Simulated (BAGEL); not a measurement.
**FH5P2Si (SMILES F[SiH](P)P) at B3LYP/6-31G(d) (density fitting with qzvpp-jkfit, spherical functions)**

What is the energy change on altering one bond length of FH5P2Si at B3LYP/6-31G* (density fitting with qzvpp-jkfit, spherical functions)? 

The calculation is run with BAGEL 1.2.2.

**1. The structure to begin with**

The species is FH5P2Si (9 atoms), typed as a singlet with charge 0. As SMILES, `F[SiH](P)P`. The shape comes from GFN2-xTB, which is rough for such elements, and wasn't checked as a minimum.

Bond lengths: F1–Si2 1.621 Å, Si2–P3 2.259 Å, Si2–P4 2.247 Å, Si2–H5 1.459 Å, P3–H6 1.388 Å, P3–H7 1.385 Å, P4–H8 1.384 Å, P4–H9 1.387 Å. Some angles: F1–Si2–P3 110.1°, F1–Si2–P4 104.8°, P3–Si2–P4 117.5°, F1–Si2–H5 102.2°, P3–Si2–H5 109.6°, P4–Si2–H5 111.4°, Si2–P3–H6 94.7°, Si2–P3–H7 93.6°, Si2–P4–H8 93.7°, Si2–P4–H9 95.9°.

**2. The energy at B3LYP/6-31G(d) (density fitting with qzvpp-jkfit, spherical functions)**

Contents of input.json:

```json
{ "bagel" : [

{
  "title" : "molecule",
  "basis" : "6-31gs.json",
  "df_basis" : "qzvpp-jkfit",
  "angstrom" : true,
  "geometry" : [
    { "atom" : "F", "xyz" : [   -0.760290,    0.773220,   -1.722020 ] },
    { "atom" : "Si", "xyz" : [   -0.136480,   -0.299010,   -0.678160 ] },
    { "atom" : "P", "xyz" : [    1.800070,    0.487030,    0.180000 ] },
    { "atom" : "P", "xyz" : [   -1.805300,   -0.739370,    0.760640 ] },
    { "atom" : "H", "xyz" : [    0.139290,   -1.442590,   -1.540680 ] },
    { "atom" : "H", "xyz" : [    1.207560,    1.557580,    0.834590 ] },
    { "atom" : "H", "xyz" : [    2.085900,    1.253290,   -0.937600 ] },
    { "atom" : "H", "xyz" : [   -1.119530,   -1.769520,    1.381260 ] },
    { "atom" : "H", "xyz" : [   -1.411210,    0.179370,    1.721980 ] }
  ]
},
{
  "title" : "ks",
  "xc_func" : "b3lyp"
},
{
  "title" : "print",
  "file" : "orbitals.molden",
  "orbitals" : true
}

]}
```

The basis set 6-31G* is read from a file made from the Basis Set Exchange's data (not shown).

Launch:

```sh
$ BAGEL_NUM_THREADS=1 BAGEL input.json > input.out
```

Output:

```text
* using 1 threads per process

  ===============================================================
  ===============================================================

  *** Geometry ***

  { "atom" : "F", "xyz" : [     -1.436740,      1.461174,     -3.254146 ] },
  { "atom" : "Si", "xyz" : [     -0.257910,     -0.565047,     -1.281537 ] },
  { "atom" : "P", "xyz" : [      3.401639,      0.920353,      0.340151 ] },
  { "atom" : "P", "xyz" : [     -3.411523,     -1.397207,      1.437401 ] },
  { "atom" : "H", "xyz" : [      0.263220,     -2.726100,     -2.911463 ] },
  { "atom" : "H", "xyz" : [      2.281958,      2.943400,      1.577147 ] },
  { "atom" : "H", "xyz" : [      3.941780,      2.368375,     -1.771807 ] },
  { "atom" : "H", "xyz" : [     -2.115605,     -3.343908,      2.610203 ] },
  { "atom" : "H", "xyz" : [     -2.666800,      0.338960,      3.254071 ] },

  Number of auxiliary basis functions:      551

  Since a DF basis is specified, we compute 2- and 3-index integrals:
    o Being stored without compression. Storage requirement is 0.027 GB

  Number of basis functions:       78
  Number of electrons      :       58

    * METHOD: MOLECULE                             0.33

  *** Kohn-Sham DFT ***

    * Removing 15817 points whose weight is below 1.00e-10
    * Grid points: 118337

  === Nuclear Repulsion ===
   277.3062603611

       - DIIS with orbital gradients will be used.

  === KS iteration (b3lyp / 6-31gs.json) ===
      0      -1039.67846124          0.12848186           0.42
      1       -955.87897439          0.13998829           0.39
      2       -910.73710647          0.20456968           0.39
      3      -1037.04201837          0.15080139           0.39
      4      -1064.55197179          0.09399487           0.38
      5      -1067.57643959          0.07417848           0.38
      6      -1071.89032289          0.05097213           0.38
      7      -1054.86485453          0.10439172           0.38
      8      -1074.65626273          0.02700291           0.39
      9      -1075.03777721          0.01132656           0.40
     10      -1075.09405573          0.00082097           0.39
     11      -1075.09443125          0.00051028           0.38
     12      -1075.09458783          0.00012152           0.39
     13      -1075.09459820          0.00003612           0.40
     14      -1075.09459919          0.00000370           0.39
     15      -1075.09459920          0.00000190           0.40
     16      -1075.09459920          0.00000033           0.39
     17      -1075.09459920          0.00000009           0.39
     18      -1075.09459920          0.00000005           0.39
     19      -1075.09459920          0.00000001           0.39
    * SCF iteration converged.

    * Permanent dipole moment:
           (   -0.285201,     0.079902,    -0.422940) a.u.

    * METHOD: KS                                   8.41

    * METHOD: PRINT                                0.02

  ===============================================================
```

It took 9 s on 1 thread of Arm Neoverse V1, shared host; peak memory 0.48 GiB.

**3. The distorted shape, same level**

Contents of dft.json:

```json
{ "bagel" : [

{
  "title" : "molecule",
  "basis" : "6-31gs.json",
  "df_basis" : "qzvpp-jkfit",
  "angstrom" : true,
  "geometry" : [
    { "atom" : "F", "xyz" : [      -0.286286,      -0.083213,      -2.245688 ] },
    { "atom" : "Si", "xyz" : [       0.337524,      -1.155443,      -1.201828 ] },
    { "atom" : "P", "xyz" : [       2.274074,      -0.369403,      -0.343668 ] },
    { "atom" : "P", "xyz" : [      -1.331296,      -1.595803,       0.236972 ] },
    { "atom" : "H", "xyz" : [       0.613294,      -2.299023,      -2.064348 ] },
    { "atom" : "H", "xyz" : [       1.207560,       1.557580,       0.834590 ] },
    { "atom" : "H", "xyz" : [       2.559904,       0.396857,      -1.461268 ] },
    { "atom" : "H", "xyz" : [      -0.645526,      -2.625953,       0.857592 ] },
    { "atom" : "H", "xyz" : [      -0.937206,      -0.677063,       1.198312 ] }
  ]
},

{
  "title" : "ks",
  "xc_func" : "b3lyp"
},

{
  "title" : "print",
  "file" : "orbitals.molden",
  "orbitals" : true
}

]}
```

The basis set 6-31G* is read from a file made from the Basis Set Exchange's data (not shown).

Launch:

```sh
$ BAGEL_NUM_THREADS=1 BAGEL dft.json > dft.out
```

Output:

```text
* using 1 threads per process

  ===============================================================
  ===============================================================

  *** Geometry ***

  { "atom" : "F", "xyz" : [     -0.541002,     -0.157250,     -4.243735 ] },
  { "atom" : "Si", "xyz" : [      0.637828,     -2.183471,     -2.271126 ] },
  { "atom" : "P", "xyz" : [      4.297377,     -0.698070,     -0.649438 ] },
  { "atom" : "P", "xyz" : [     -2.515785,     -3.015631,      0.447812 ] },
  { "atom" : "H", "xyz" : [      1.158958,     -4.344524,     -3.901052 ] },
  { "atom" : "H", "xyz" : [      2.281958,      2.943400,      1.577147 ] },
  { "atom" : "H", "xyz" : [      4.837517,      0.749951,     -2.761396 ] },
  { "atom" : "H", "xyz" : [     -1.219867,     -4.962332,      1.620614 ] },
  { "atom" : "H", "xyz" : [     -1.771063,     -1.279464,      2.264481 ] },

  Number of auxiliary basis functions:      551

  Since a DF basis is specified, we compute 2- and 3-index integrals:
    o Being stored without compression. Storage requirement is 0.027 GB

  Number of basis functions:       78
  Number of electrons      :       58

    * METHOD: MOLECULE                             0.33

  *** Kohn-Sham DFT ***

    * Removing 15153 points whose weight is below 1.00e-10
    * Grid points: 119001

  === Nuclear Repulsion ===
   273.7249767149

       - DIIS with orbital gradients will be used.

  === KS iteration (b3lyp / 6-31gs.json) ===
      0      -1039.84895170          0.12665789           0.42
      1       -960.37629451          0.13930426           0.39
      2       -916.22036750          0.19619105           0.41
      3      -1041.86557276          0.14817055           0.41
      4      -1065.32770409          0.09431714           0.41
      5      -1068.66479556          0.06471241           0.41
      6      -1068.69265117          0.05975062           0.40
      7      -1055.41570964          0.10446935           0.40
      8      -1074.50988574          0.02757016           0.40
      9      -1074.88662763          0.01432535           0.40
     10      -1074.96126418          0.00499143           0.39
     11      -1074.95778635          0.00552868           0.40
     12      -1074.98498951          0.00041114           0.41
     13      -1074.98513080          0.00012281           0.40
     14      -1074.98514293          0.00003126           0.40
     15      -1074.98514365          0.00000753           0.40
     16      -1074.98514369          0.00000318           0.40
     17      -1074.98514370          0.00000205           0.40
     18      -1074.98514370          0.00000051           0.40
     19      -1074.98514370          0.00000008           0.40
     20      -1074.98514370          0.00000003           0.40
     21      -1074.98514370          0.00000001           0.39
    * SCF iteration converged.

    * Permanent dipole moment:
           (   -0.396556,     0.474479,    -0.165508) a.u.

    * METHOD: KS                                   9.45

    * METHOD: PRINT                                0.02

  ===============================================================
```

Wall time 9.9 s (1 thread of Arm Neoverse V1, shared host); peak memory 0.48 GiB.

**4. Outcome**

At B3LYP/6-31G* (density fitting with qzvpp-jkfit, spherical functions):

| quantity | value |
| --- | --- |
| first shape: total energy | -1075.09460 Eh |
| first shape: dipole moment | 1.31 D |
| first shape: HOMO energy | -7.20 eV |
| first shape: LUMO energy | -0.32 eV |
| first shape: HOMO–LUMO gap | 6.88 eV |
| distorted shape: total energy | -1074.98514 Eh |
| distorted shape: dipole moment | 1.63 D |
| distorted shape: HOMO energy | -7.25 eV |
| distorted shape: LUMO energy | -3.67 eV |
| distorted shape: HOMO–LUMO gap | 3.58 eV |
| energy change with the P3–H6 bond stretched from 1.388 to 2.498 Å | 2.978 eV |

What this shows: One bond (distorted shape) is far stretched, which a spin-restricted single reference describes badly; a broken-symmetry solution may lie lower. With the P3–H6 bond stretched from 1.388 to 2.498 Å the energy rises by 2.98 eV (287 kJ/mol). The first shape isn't relaxed at this level, so the change isn't measured from a minimum. A restricted reference can't describe the breaking bond well at this length.
